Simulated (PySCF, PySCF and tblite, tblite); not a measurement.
# C6H11O2S+: a path driven as rotation about a bond, and NMR exchange, part 3 of 3

PySCF and tblite. Atoms count from 0. Earlier steps stand in the parts before.

## Step 11: Single-point energy, saddle of leg 1: PBE0/pcseg-1

The job: settings as JSON, then the geometry in Å.

```
{"job": {"kind": "sp", "xc": "PBE0", "basis": "pcseg-1", "pop": false}, "charge": 1, "multiplicity": 1}
C     -2.818504    -0.345077     0.472716
C     -1.878999     0.631363    -0.021279
C     -0.629654     0.300169    -0.663516
C     -0.363408     0.114322    -2.101405
C      0.215714     0.216590     0.360283
S      1.985987    -0.232957     0.003914
C      2.752454    -0.104868     1.627865
O      1.921055    -1.588365    -0.432547
O      2.477016     0.774023    -0.876245
H     -3.187889    -0.121329     1.476813
H     -3.713865    -0.236239    -0.161152
H     -2.466405    -1.370958     0.390549
H     -2.091659     1.681661     0.161045
H     -0.827464    -0.812581    -2.440502
H      0.703328     0.063410    -2.293812
H     -0.802091     0.932618    -2.670724
H     -0.015066     0.354101     1.402870
H      3.802045    -0.348188     1.493685
H      2.650514     0.914432     1.979178
H      2.286890    -0.822127     2.292263
```

What it wrote:

```text
coarse grid: 17136 points
cycle   1  E = -782.4417958524  dE =  2.227e+00  |g| = 1.095e+00  |ddm| = 4.662e+00
cycle   2  E = -779.8302334678  dE =  2.612e+00  |g| = 3.068e+00  |ddm| = 3.997e+00
cycle   3  E = -782.5879220767  dE = -2.758e+00  |g| = 5.873e-01  |ddm| = 3.484e+00
cycle   4  E = -782.6913317414  dE = -1.034e-01  |g| = 1.716e-01  |ddm| = 8.439e-01
cycle   5  E = -782.6939033995  dE = -2.572e-03  |g| = 1.410e-01  |ddm| = 3.073e-01
cycle   6  E = -782.6988179629  dE = -4.915e-03  |g| = 3.192e-02  |ddm| = 1.747e-01
cycle   7  E = -782.6991003965  dE = -2.824e-04  |g| = 9.745e-03  |ddm| = 4.729e-02
cycle   8  E = -782.6991237363  dE = -2.334e-05  |g| = 3.376e-03  |ddm| = 1.249e-02
cycle   9  E = -782.6991255535  dE = -1.817e-06  |g| = 2.036e-03  |ddm| = 4.574e-03
final grid: 160504 points
cycle  10  E = -782.7764647440  dE = -2.052e-05  |g| = 1.300e-02  |ddm| = 3.914e-02
cycle  11  E = -782.7763815563  dE =  8.319e-05  |g| = 2.281e-02  |ddm| = 3.730e-02
cycle  12  E = -782.7765040343  dE = -1.225e-04  |g| = 3.191e-03  |ddm| = 2.606e-02
cycle  13  E = -782.7765063595  dE = -2.325e-06  |g| = 4.654e-04  |ddm| = 3.139e-03
cycle  14  E = -782.7765063982  dE = -3.868e-08  |g| = 2.167e-04  |ddm| = 6.533e-04
cycle  15  E = -782.7765064095  dE = -1.132e-08  |g| = 3.444e-05  |ddm| = 2.518e-04
cycle  16  E = -782.7765064099  dE = -3.402e-10  |g| = 1.013e-05  |ddm| = 6.047e-05
converged SCF energy = -782.7765064099
```

It took 27 s on 1 thread of Arm Neoverse N1, shared host; peak memory 0.68 GiB.

Key values: HOMO -12.41 eV, LUMO -9.14 eV.

## Step 12: Shieldings, end: PBE0/pcseg-1

The job: settings as JSON, then the geometry in Å.

```
{"job": {"kind": "nmr", "xc": "PBE0", "basis": "pcseg-1", "pop": false}, "charge": 1, "multiplicity": 1}
C     -2.799406    -0.187491     0.771643
C     -2.083361     0.266163    -0.404373
C     -0.710874     0.291470    -0.651372
C     -0.216612     0.675009    -2.007688
C      0.192788     0.014462     0.355861
S      1.907634    -0.365864     0.045082
C      2.830737    -0.249945     1.576292
O      1.410533    -1.720253    -0.168856
O      2.532260     0.345587    -1.009131
H     -3.402370     0.634101     1.174137
H     -3.552112    -0.917925     0.452257
H     -2.185246    -0.617415     1.555631
H     -2.712810     0.648340    -1.202848
H      0.255218    -0.189154    -2.474471
H      0.541816     1.451484    -1.949194
H     -1.026801     1.012843    -2.646998
H     -0.123424    -0.321162     1.331029
H      3.824544    -0.642643     1.383350
H      2.900905     0.794512     1.856338
H      2.337411    -0.841744     2.337233
```

What it wrote:

```text
coarse grid: 17136 points
cycle   1  E = -782.4751556408  dE =  2.197e+00  |g| = 1.091e+00  |ddm| = 4.710e+00
cycle   2  E = -781.0665086614  dE =  1.409e+00  |g| = 2.708e+00  |ddm| = 3.552e+00
cycle   3  E = -782.6797496191  dE = -1.613e+00  |g| = 4.240e-01  |ddm| = 2.749e+00
cycle   4  E = -782.7149124390  dE = -3.516e-02  |g| = 2.427e-01  |ddm| = 6.586e-01
cycle   5  E = -782.7248219743  dE = -9.910e-03  |g| = 1.136e-01  |ddm| = 2.986e-01
cycle   6  E = -782.7277444359  dE = -2.922e-03  |g| = 1.519e-02  |ddm| = 1.225e-01
cycle   7  E = -782.7277927371  dE = -4.830e-05  |g| = 8.953e-03  |ddm| = 2.532e-02
cycle   8  E = -782.7278121682  dE = -1.943e-05  |g| = 1.861e-03  |ddm| = 9.623e-03
cycle   9  E = -782.7278130221  dE = -8.538e-07  |g| = 6.126e-04  |ddm| = 2.757e-03
final grid: 160504 points
cycle  10  E = -782.8059392504  dE = -2.299e-05  |g| = 1.261e-02  |ddm| = 3.792e-02
cycle  11  E = -782.8058394247  dE =  9.983e-05  |g| = 2.438e-02  |ddm| = 3.431e-02
cycle  12  E = -782.8059729540  dE = -1.335e-04  |g| = 5.198e-03  |ddm| = 2.519e-02
cycle  13  E = -782.8059784880  dE = -5.534e-06  |g| = 1.093e-03  |ddm| = 4.835e-03
cycle  14  E = -782.8059787225  dE = -2.344e-07  |g| = 1.869e-04  |ddm| = 1.162e-03
cycle  15  E = -782.8059787293  dE = -6.792e-09  |g| = 9.467e-05  |ddm| = 3.106e-04
cycle  16  E = -782.8059787315  dE = -2.254e-09  |g| = 3.264e-05  |ddm| = 1.329e-04
cycle  17  E = -782.8059787318  dE = -2.576e-10  |g| = 8.718e-06  |ddm| = 3.959e-05
converged SCF energy = -782.8059787318

GIAO shielding tensors (ppm)
atom      isotropic    diamagn.    paramagn.     s11        s22        s33       span
  0 C      166.406     252.046     -85.640    130.490    181.549    187.180     56.691
  1 C      -44.826     258.787    -303.613   -178.985   -101.978    146.486    325.470
  2 C       49.726     264.882    -215.155    -15.547     -1.215    165.941    181.488
  3 C      175.339     246.803     -71.464    162.510    171.339    192.168     29.657
  4 C       26.709     273.764    -247.055    -54.982      0.242    134.867    189.849
  5 S      186.186    1057.928    -871.742     28.376    188.670    341.511    313.135
  6 C      151.108     259.221    -108.112    116.117    132.767    204.441     88.324
  7 O       52.732     400.944    -348.212    -91.113    102.190    147.119    238.232
  8 O      131.487     394.725    -263.237     17.374    178.284    198.804    181.431
  9 H       28.352      26.380       1.971     25.224     25.458     34.373      9.150
 10 H       28.162      26.126       2.036     24.907     25.450     34.129      9.222
 11 H       28.521      32.551      -4.031     24.225     29.627     31.710      7.484
 12 H       21.997      32.413     -10.417     15.479     21.857     28.653     13.174
 13 H       28.896      29.614      -0.718     24.037     29.240     33.410      9.374
 14 H       28.611      30.478      -1.868     23.214     29.624     32.994      9.780
 15 H       29.483      30.007      -0.523     24.997     27.616     35.837     10.840
 16 H       23.809      38.520     -14.711     20.012     23.303     28.112      8.101
 17 H       27.811      24.329       3.482     24.701     25.632     33.099      8.398
 18 H       28.237      29.978      -1.741     25.129     26.260     33.322      8.194
 19 H       28.839      31.131      -2.292     24.716     27.096     34.705      9.989
```

It took 52 s on 1 thread of Arm Neoverse N1, shared host; peak memory 0.88 GiB.

This run: HOMO -12.77 eV, LUMO -8.71 eV.

## Step 13: Second level: PBE0/pcseg-1 + D3(BJ)

The job: settings as JSON, then the geometry in Å.

```
{"job": {"smiles": "C[CH+]/C(C)=C/S(C)(=O)=O", "charge": 1, "mult": 1, "motion": "rotation", "what": "allyl or dienyl ion", "atoms": [2, 1], "drives": [{"terms": [["t", [3, 2, 1, 0], 0.25], ["t", [3, 2, 1, 12], 0.25], ["t", [4, 2, 1, 0], 0.25], ["t", [4, 2, 1, 12], 0.25]], "by": 180, "n": 12}], "study": "path", "level": {"kind": "nmr", "xc": "PBE0", "basis": "pcseg-1", "wide": true}, "fields": [300, 500, 900], "first": 5, "seed": 947, "kind": "pathvar"}, "charge": 1, "multiplicity": 1}
C     -3.199103     0.166491    -0.307298
C     -1.913717     0.371619     0.321577
C     -0.678528    -0.042906    -0.184409
C     -0.581692    -0.710500    -1.516004
C      0.425083     0.139354     0.623556
S      2.121025     0.131314     0.050121
C      3.206212    -0.007821     1.467661
O      2.433206    -0.826000    -0.950248
O      1.895580     1.521522    -0.311392
H     -3.906656    -0.268259     0.406293
H     -3.637239     1.150950    -0.518771
H     -3.163288    -0.417481    -1.221147
H     -1.923043     0.883816     1.277844
H     -1.186308    -1.615799    -1.533458
H      0.442625    -0.977500    -1.748985
H     -0.949153    -0.043556    -2.293949
H      0.333741     0.665780     1.563037
H      4.222910     0.123293     1.109816
H      2.960048     0.766516     2.183444
H      3.093146    -1.000156     1.887817
```

What it wrote:

```text
stationary points (kcal/mol above the start)
  n  kind          group   xTB      DFT    lowest mode
  0  minimum      C1       0.00     0.00      50.6
  1  saddle       C1      11.01    21.68    -227.6
  2  minimum      C1       1.84     3.15      36.0

GFN2-xTB energies: T/K, barrier G, reaction G (kcal/mol), k forward, k back (1/s)
 150.00     9.44     1.69     0.0553       15.8
 200.00     9.43     1.65        206    1.3e+04
 250.00     9.43     1.60   2.98e+04   7.47e+05
 298.15     9.43     1.55   7.57e+05   1.04e+07
 350.00     9.44     1.50   9.29e+06   8.06e+07
 400.00     9.45     1.45    5.7e+07   3.54e+08
 500.00     9.49     1.35   7.39e+08   2.86e+09

PBE0/pcSseg-1 + D3(BJ) energies: T/K, barrier G, reaction G (kcal/mol), k forward, k back (1/s)
 150.00    20.06     2.87   1.83e-17    2.8e-13
 200.00    20.06     2.83   5.06e-10   6.28e-07
 250.00    20.05     2.79   1.53e-05    0.00418
 298.15    20.06     2.74     0.0123       1.26
 350.00    20.07     2.69       2.16        103
 400.00    20.08     2.64       89.3   2.47e+03
 500.00    20.12     2.53   1.68e+04   2.14e+05

PBE0/pcseg-1 + D3(BJ) energies: T/K, barrier G, reaction G (kcal/mol), k forward, k back (1/s)
 150.00    20.11     3.00   1.57e-17   3.67e-13
 200.00    20.10     2.96    4.5e-10    7.7e-07
 250.00    20.10     2.91    1.4e-05    0.00492
 298.15    20.10     2.87     0.0114       1.44
 350.00    20.11     2.82       2.02        116
 400.00    20.12     2.76       84.2   2.73e+03
 500.00    20.16     2.66    1.6e+04   2.33e+05
```

Run time: 6.4 min. Hardware: 1 thread of Arm Neoverse N1, shared host; peak memory 0.99 GiB. This counts the runs that the step sums up.

Barriers by level (kcal/mol; entropies in cal/(mol K)). Zero-point and thermal terms come from xTB in every row. ΔG‡ leaves symmetry out; the rate counts one path; effective ΔG‡, where given, is the barrier that would give that rate by Eyring's equation alone:

```csv
level,ΔE‡,with zero-point,ΔH‡,ΔS‡,ΔG‡ (298 K),ΔE of reaction,k at 298 K (1/s),effective ΔG‡
GFN2-xTB,11.01,9.48,9.36,-0.2,9.43,1.84,7.6e+05,9.43
PBE0/pcSseg-1 + D3(BJ),21.63,20.11,19.99,-0.2,20.06,3.02,0.012,20.06
PBE0/pcseg-1 + D3(BJ),21.68,20.16,20.04,-0.2,20.10,3.15,0.011,20.10
```

## Step 14: Outcome

The summary covers parts 1 to 3.

| quantity | value |
| --- | --- |
| barrier (PBE0/pcSseg-1 + D3(BJ)) | ΔE‡ 21.6, ΔG‡(298 K) 20.1 kcal/mol |
| barrier (GFN2-xTB) | ΔE‡ 11.0 kcal/mol |
| rate at 298 K | 0.012 s⁻¹ |
| end of the path | 3.0 kcal/mol from the start |

What this shows: DFT puts the top 21.6 kcal/mol above the start (xTB: 11.0); the rate from the DFT barrier is 0.012 s⁻¹ at 298 K. An error of 1.4 kcal/mol changes that rate tenfold.
